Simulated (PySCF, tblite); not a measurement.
# CH7B2NO: dynamics, then NMR shifts and electronic excitations on frames, part 2 of 2

tblite 0.8.0 and PySCF 2.14.0. Atoms count from 0. Earlier steps stand in the parts before.

### Step 9. Shielding tensors: 800 fs, PBE0/pcSseg-1

Job settings and geometry (Å):

```
{"job": {"kind": "nmr", "xc": "PBE0", "basis": "pcSseg-1", "pop": false}, "charge": 0, "multiplicity": 1}
B      2.108600    -0.444200    -0.111900
N      0.709600    -0.551300     0.001300
B     -0.293600     0.145000     0.722400
O     -1.579800    -0.309900     0.686900
C     -2.678900     0.434700     1.122300
H      2.689700    -1.170300    -0.775100
H      2.623100     0.432900     0.471900
H      0.237800    -1.243100    -0.558000
H     -0.105600     1.187700     1.304400
H     -3.130400     0.839500     0.226300
H     -3.381800    -0.258500     1.571500
H     -2.373500     1.256100     1.821100
```

Level: GIAO PBE0/pcSseg-1 NMR shielding, non-relativistic, gas phase.

Standard output:

```text
coarse grid: 9752 points
cycle   1  E = -221.6891172621  dE =  4.369e-01  |g| = 5.915e-01  |ddm| = 2.775e+00
cycle   2  E = -221.6066431216  dE =  8.247e-02  |g| = 9.024e-01  |ddm| = 1.054e+00
cycle   3  E = -221.7555652723  dE = -1.489e-01  |g| = 8.846e-02  |ddm| = 7.013e-01
cycle   4  E = -221.7569976695  dE = -1.432e-03  |g| = 3.746e-02  |ddm| = 8.031e-02
cycle   5  E = -221.7572591645  dE = -2.615e-04  |g| = 1.212e-02  |ddm| = 2.674e-02
cycle   6  E = -221.7572910266  dE = -3.186e-05  |g| = 1.731e-03  |ddm| = 8.051e-03
cycle   7  E = -221.7572917198  dE = -6.932e-07  |g| = 4.118e-04  |ddm| = 1.480e-03
final grid: 93432 points
cycle   8  E = -221.7924856988  dE = -2.559e-05  |g| = 1.004e-02  |ddm| = 1.755e-02
cycle   9  E = -221.7924636958  dE =  2.200e-05  |g| = 1.504e-02  |ddm| = 1.324e-02
cycle  10  E = -221.7925050267  dE = -4.133e-05  |g| = 1.392e-03  |ddm| = 8.373e-03
cycle  11  E = -221.7925054578  dE = -4.311e-07  |g| = 1.871e-04  |ddm| = 1.155e-03
cycle  12  E = -221.7925054653  dE = -7.459e-09  |g| = 6.426e-05  |ddm| = 1.618e-04
cycle  13  E = -221.7925054660  dE = -7.745e-10  |g| = 2.428e-05  |ddm| = 4.728e-05
converged SCF energy = -221.7925054660

GIAO shielding tensors (ppm)
atom      isotropic    diamagn.    paramagn.     s11        s22        s33       span
  0 B       53.892     195.306    -141.414     12.072     24.285    125.318    113.246
  1 N      101.956     323.576    -221.621    -29.193    103.419    231.641    260.834
  2 B       67.120     197.975    -130.854     54.644     61.489     85.228     30.584
  3 O      190.603     399.667    -209.064    -17.397    257.532    331.675    349.072
  4 C      125.832     243.187    -117.355     94.605    102.905    179.987     85.381
  5 H       26.658      30.554      -3.896     24.476     27.519     27.979      3.503
  6 H       26.453      30.934      -4.481     23.973     27.081     28.306      4.334
  7 H       25.566      33.785      -8.219     21.722     27.123     27.854      6.132
  8 H       26.737      32.234      -5.497     25.266     26.485     28.459      3.193
  9 H       27.617      28.775      -1.158     23.483     25.909     33.460      9.977
 10 H       27.510      27.255       0.254     23.848     25.809     32.872      9.025
 11 H       26.904      27.294      -0.390     24.122     25.577     31.012      6.890
```

Run time: 5.2 s. Hardware: 1 thread of Arm Neoverse V2, shared host; peak memory 0.55 GiB.

This run: δ C4 61.1, B0 46.2, B2 32.9, N1 165.8, H7 6.15, H6 5.26 ppm.

### Step 10. Ultraviolet spectrum: 800 fs, PBE0/def2-SVPD

Settings changed since step 9:

```diff
@@ -1,2 +1,2 @@
-{"job": {"kind": "nmr", "xc": "PBE0", "basis": "pcSseg-1", "pop": false}, "charge": 0, "multiplicity": 1}
+{"job": {"kind": "uv", "xc": "PBE0", "basis": "def2-SVPD", "nstates": 5, "ntriplets": 0}, "charge": 0, "multiplicity": 1}
 B      2.108600    -0.444200    -0.111900
```

With the program's defaults for keys left out, this is: TDDFT PBE0/def2-SVPD, vertical, gas phase, core orbitals frozen in the response.

Standard output:

```text
coarse grid: 9752 points
cycle   1  E = -221.5662705483  dE =  3.975e-01  |g| = 5.646e-01  |ddm| = 5.143e+00
cycle   2  E = -221.4824658118  dE =  8.380e-02  |g| = 8.766e-01  |ddm| = 1.479e+00
cycle   3  E = -221.6301864888  dE = -1.477e-01  |g| = 8.538e-02  |ddm| = 8.198e-01
cycle   4  E = -221.6315452323  dE = -1.359e-03  |g| = 3.814e-02  |ddm| = 1.508e-01
cycle   5  E = -221.6318345068  dE = -2.893e-04  |g| = 1.149e-02  |ddm| = 4.228e-02
cycle   6  E = -221.6318650025  dE = -3.050e-05  |g| = 1.666e-03  |ddm| = 1.741e-02
cycle   7  E = -221.6318656688  dE = -6.663e-07  |g| = 3.889e-04  |ddm| = 3.188e-03
final grid: 93432 points
cycle   8  E = -221.6665857536  dE = -2.499e-05  |g| = 9.109e-03  |ddm| = 9.898e-02
cycle   9  E = -221.6665665645  dE =  1.919e-05  |g| = 1.364e-02  |ddm| = 1.964e-02
cycle  10  E = -221.6666027927  dE = -3.623e-05  |g| = 1.315e-03  |ddm| = 1.083e-02
cycle  11  E = -221.6666031947  dE = -4.021e-07  |g| = 1.819e-04  |ddm| = 1.794e-03
cycle  12  E = -221.6666032017  dE = -6.944e-09  |g| = 6.277e-05  |ddm| = 4.833e-04
cycle  13  E = -221.6666032024  dE = -7.206e-10  |g| = 2.617e-05  |ddm| = 1.010e-04
converged SCF energy = -221.6666032024

Static polarisability (au): isotropic 55.588, principal 40.808 50.480 75.476

Singlet excitations
state   eV       nm        f      main configurations
  1   6.5238    190.0   0.05257   H-1->L 0.43, H->L 0.34, H-2->L 0.20
  2   6.8700    180.5   0.19495   H-2->L 0.47, H->L 0.46
  3   7.0676    175.4   0.17282   H-1->L 0.51, H-2->L 0.28, H->L 0.16
  4   7.8484    158.0   0.02070   H->L+1 0.95
  5   8.1428    152.3   0.04034   H-3->L 0.80, H->L+2 0.11
```

It took 8.6 s on 1 thread of Arm Neoverse V2, shared host; peak memory 0.67 GiB.

Key values: HOMO -8.43 eV, LUMO -0.68 eV; lowest singlet 6.52 eV.

### Step 11. Shielding tensors: 1000 fs, PBE0/pcSseg-1

Job settings and geometry (Å):

```
{"job": {"kind": "nmr", "xc": "PBE0", "basis": "pcSseg-1", "pop": false}, "charge": 0, "multiplicity": 1}
B      2.078400    -0.541800     0.239200
N      0.696600    -0.699000     0.148100
B     -0.270400    -0.055200     0.933400
O     -1.438700    -0.703500     0.907700
C     -2.587400    -0.100900     1.479100
H      2.842900    -1.105100    -0.433800
H      2.333600     0.237900     1.024800
H      0.335100    -1.295800    -0.607400
H     -0.189000     0.952500     1.565200
H     -3.322600    -0.892200     1.721900
H     -2.463800     0.351600     2.438500
H     -2.951200     0.648900     0.776100
```

Method: GIAO PBE0/pcSseg-1 NMR shielding, non-relativistic, gas phase.

Standard output:

```text
coarse grid: 9752 points
cycle   1  E = -221.6767491860  dE =  5.078e-01  |g| = 6.047e-01  |ddm| = 2.792e+00
cycle   2  E = -221.5940031564  dE =  8.275e-02  |g| = 9.115e-01  |ddm| = 1.112e+00
cycle   3  E = -221.7472993272  dE = -1.533e-01  |g| = 9.044e-02  |ddm| = 7.354e-01
cycle   4  E = -221.7489169666  dE = -1.618e-03  |g| = 3.194e-02  |ddm| = 8.191e-02
cycle   5  E = -221.7490967621  dE = -1.798e-04  |g| = 1.347e-02  |ddm| = 2.498e-02
cycle   6  E = -221.7491345918  dE = -3.783e-05  |g| = 1.814e-03  |ddm| = 8.434e-03
cycle   7  E = -221.7491352975  dE = -7.057e-07  |g| = 4.068e-04  |ddm| = 1.467e-03
final grid: 93432 points
cycle   8  E = -221.7841012789  dE = -2.655e-05  |g| = 1.050e-02  |ddm| = 1.812e-02
cycle   9  E = -221.7840775120  dE =  2.377e-05  |g| = 1.574e-02  |ddm| = 1.404e-02
cycle  10  E = -221.7841225133  dE = -4.500e-05  |g| = 1.379e-03  |ddm| = 8.767e-03
cycle  11  E = -221.7841229393  dE = -4.260e-07  |g| = 1.946e-04  |ddm| = 1.203e-03
cycle  12  E = -221.7841229473  dE = -7.934e-09  |g| = 5.864e-05  |ddm| = 1.628e-04
cycle  13  E = -221.7841229479  dE = -6.378e-10  |g| = 2.505e-05  |ddm| = 4.692e-05
converged SCF energy = -221.7841229479

GIAO shielding tensors (ppm)
atom      isotropic    diamagn.    paramagn.     s11        s22        s33       span
  0 B       54.673     196.716    -142.043     16.550     21.516    125.953    109.404
  1 N       92.558     324.110    -231.552    -37.683     96.917    218.440    256.123
  2 B       67.328     197.588    -130.260     51.698     61.925     88.361     36.663
  3 O      191.316     396.705    -205.388     -8.085    248.049    333.985    342.069
  4 C      129.478     239.747    -110.269     93.616    107.564    187.254     93.638
  5 H       26.415      30.180      -3.765     24.340     27.440     27.465      3.125
  6 H       27.035      32.186      -5.151     23.339     27.386     30.380      7.042
  7 H       24.980      32.731      -7.751     21.448     26.361     27.130      5.682
  8 H       26.714      32.354      -5.640     25.120     26.010     29.012      3.892
  9 H       27.431      26.076       1.354     23.557     25.967     32.768      9.211
 10 H       28.222      28.429      -0.207     25.331     26.750     32.585      7.254
 11 H       27.719      27.868      -0.149     23.617     25.606     33.934     10.317
```

Wall time 5.2 s (1 thread of Arm Neoverse V2, shared host); peak memory 0.56 GiB.

Key values: δ C4 57.4, B0 45.4, B2 32.7, N1 175.2, H7 6.74, H5 5.30 ppm.

### Step 12. Ultraviolet spectrum: 1000 fs, PBE0/def2-SVPD

Settings changed since step 11:

```diff
@@ -1,2 +1,2 @@
-{"job": {"kind": "nmr", "xc": "PBE0", "basis": "pcSseg-1", "pop": false}, "charge": 0, "multiplicity": 1}
+{"job": {"kind": "uv", "xc": "PBE0", "basis": "def2-SVPD", "nstates": 5, "ntriplets": 0}, "charge": 0, "multiplicity": 1}
 B      2.078400    -0.541800     0.239200
```

With the program's defaults for keys left out, this is: TDDFT PBE0/def2-SVPD, vertical, gas phase, core orbitals frozen in the response.

Standard output:

```text
coarse grid: 9752 points
cycle   1  E = -221.5527080996  dE =  4.697e-01  |g| = 5.784e-01  |ddm| = 5.363e+00
cycle   2  E = -221.4676007291  dE =  8.511e-02  |g| = 8.886e-01  |ddm| = 1.697e+00
cycle   3  E = -221.6207689108  dE = -1.532e-01  |g| = 8.700e-02  |ddm| = 9.108e-01
cycle   4  E = -221.6223018721  dE = -1.533e-03  |g| = 3.309e-02  |ddm| = 1.647e-01
cycle   5  E = -221.6225099095  dE = -2.080e-04  |g| = 1.297e-02  |ddm| = 4.070e-02
cycle   6  E = -221.6225472148  dE = -3.731e-05  |g| = 1.707e-03  |ddm| = 1.663e-02
cycle   7  E = -221.6225478719  dE = -6.571e-07  |g| = 3.636e-04  |ddm| = 3.115e-03
final grid: 93432 points
cycle   8  E = -221.6572010117  dE = -2.556e-05  |g| = 9.719e-03  |ddm| = 8.721e-02
cycle   9  E = -221.6571792833  dE =  2.173e-05  |g| = 1.459e-02  |ddm| = 2.229e-02
cycle  10  E = -221.6572203127  dE = -4.103e-05  |g| = 1.311e-03  |ddm| = 1.191e-02
cycle  11  E = -221.6572207165  dE = -4.038e-07  |g| = 1.933e-04  |ddm| = 1.986e-03
cycle  12  E = -221.6572207243  dE = -7.801e-09  |g| = 5.770e-05  |ddm| = 4.247e-04
cycle  13  E = -221.6572207249  dE = -5.922e-10  |g| = 2.789e-05  |ddm| = 9.426e-05
converged SCF energy = -221.6572207249

Static polarisability (au): isotropic 54.333, principal 40.866 49.332 72.802

Singlet excitations
state   eV       nm        f      main configurations
  1   6.8187    181.8   0.08313   H-1->L 0.64, H->L 0.32
  2   6.9684    177.9   0.20060   H->L 0.57, H-1->L 0.31
  3   7.3880    167.8   0.10594   H-2->L 0.85
  4   7.8808    157.3   0.02355   H->L+1 0.88
  5   8.0899    153.3   0.00322   H->L+2 0.81
```

Wall time 8.8 s (1 thread of Arm Neoverse V2, shared host); peak memory 0.67 GiB.

In short: HOMO -8.45 eV, LUMO -0.46 eV; lowest singlet 6.82 eV.

### Step 13. Comparing the runs: NMR shifts

Shifts (ppm) of some atoms, chosen among heavy atoms and hydrogens apart, with basis size and wall time:

| frame | C4 | H7 | H6 | B0 | B2 | N1 | O3 | functions | time |
| --- | --- | --- | --- | --- | --- | --- | --- | --- | --- |
| 250 fs | 56.9 | 7.77 | 6.18 | 44.7 | 32.4 | 180.2 | 142.2 | 120 | 5.5 s |
| 425 fs | 58.4 | 6.72 | 5.15 | 47.0 | 33.3 | 175.0 | 130.8 | 120 | 5.2 s |
| 625 fs | 54.1 | 5.68 | 5.15 | 44.0 | 32.3 | 169.3 | 134.0 | 120 | 5.2 s |
| 800 fs | 61.1 | 6.15 | 5.26 | 46.2 | 32.9 | 165.8 | 145.5 | 120 | 5.2 s |
| 1000 fs | 57.4 | 6.74 | 4.68 | 45.4 | 32.7 | 175.2 | 144.8 | 120 | 5.2 s |

### Step 14. Side by side: electronic excitations

Excitations and ground-state properties, with basis size and wall time:

| frame | lowest singlet (eV) | brightest (eV) | f | gap (eV) | α (Å³) | μ (D) | functions | time |
| --- | --- | --- | --- | --- | --- | --- | --- | --- |
| 250 fs | 6.48 | 6.93 | 0.325 | 7.89 | 8.26 | 2.04 | 159 | 8.7 s |
| 425 fs | 6.49 | 6.85 | 0.319 | 7.73 | 8.23 | 1.80 | 159 | 8.8 s |
| 625 fs | 6.48 | 7.12 | 0.425 | 7.98 | 8.08 | 2.35 | 159 | 8.8 s |
| 800 fs | 6.52 | 6.87 | 0.195 | 7.75 | 8.24 | 1.84 | 159 | 8.6 s |
| 1000 fs | 6.82 | 6.97 | 0.201 | 7.99 | 8.05 | 1.94 | 159 | 8.8 s |

### Step 15. Outcome

This closing draws on all 2 parts.

| quantity | value |
| --- | --- |
| thermostat | 200 K |
| mean temperature, second half | 245 K |
| mean potential energy above the minimum | 0.30 eV |
| 13C shifts against TMS (PBE0/pcSseg-1, 250 fs) | 56.9 ppm |
| 1H shifts against TMS (PBE0/pcSseg-1, 250 fs) | 7.77, 6.18, 4.87, 4.37, 4.21, 3.95, 3.69 ppm |
| 11B shifts against BF3·OEt2 (PBE0/pcSseg-1, 250 fs) | 44.7, 32.4 ppm |
| 15N shifts against NH3 (PBE0/pcSseg-1, 250 fs) | 180.2 ppm |
| 17O shifts against H2O (PBE0/pcSseg-1, 250 fs) | 142.2 ppm |
| lowest singlet (PBE0/def2-SVPD, 250 fs) | 6.48 eV (191 nm), f = 0.002 |
| brightest single state of those computed | state 2, 6.93 eV, f = 0.325 |
| range of the shift of O3 | 130.8 to 145.5 ppm |
| range of the lowest singlet | 6.48 to 6.82 eV |

**Reading.** In the second half the potential energy averages 0.30 eV above the minimum; equipartition over 30 harmonic modes at 200 K would give 0.26 eV. With 12 atoms the temperature swings widely (117 to 414 K). Shifts at one fixed geometry are not the observed spectrum, which averages over the motion. In the first frame run (250 fs): Shielding is most anisotropic at O3 (span 343 ppm, paramagnetic term -205 ppm). The first singlet state (HOMO−1→LUMO 0.94) lies at 6.48 eV and is weak; of the 5 states computed, the strongest absorption comes from state 2 at 6.93 eV. Across the 5 runs the shift of O3 moves most, between 130.8 (425 fs) and 145.5 ppm (800 fs). The lowest singlet runs from 6.48 eV (625 fs) to 6.82 eV (1000 fs), while the orbital gap spans 7.73 to 7.99 eV. The lowest state need not be the same one in every run.
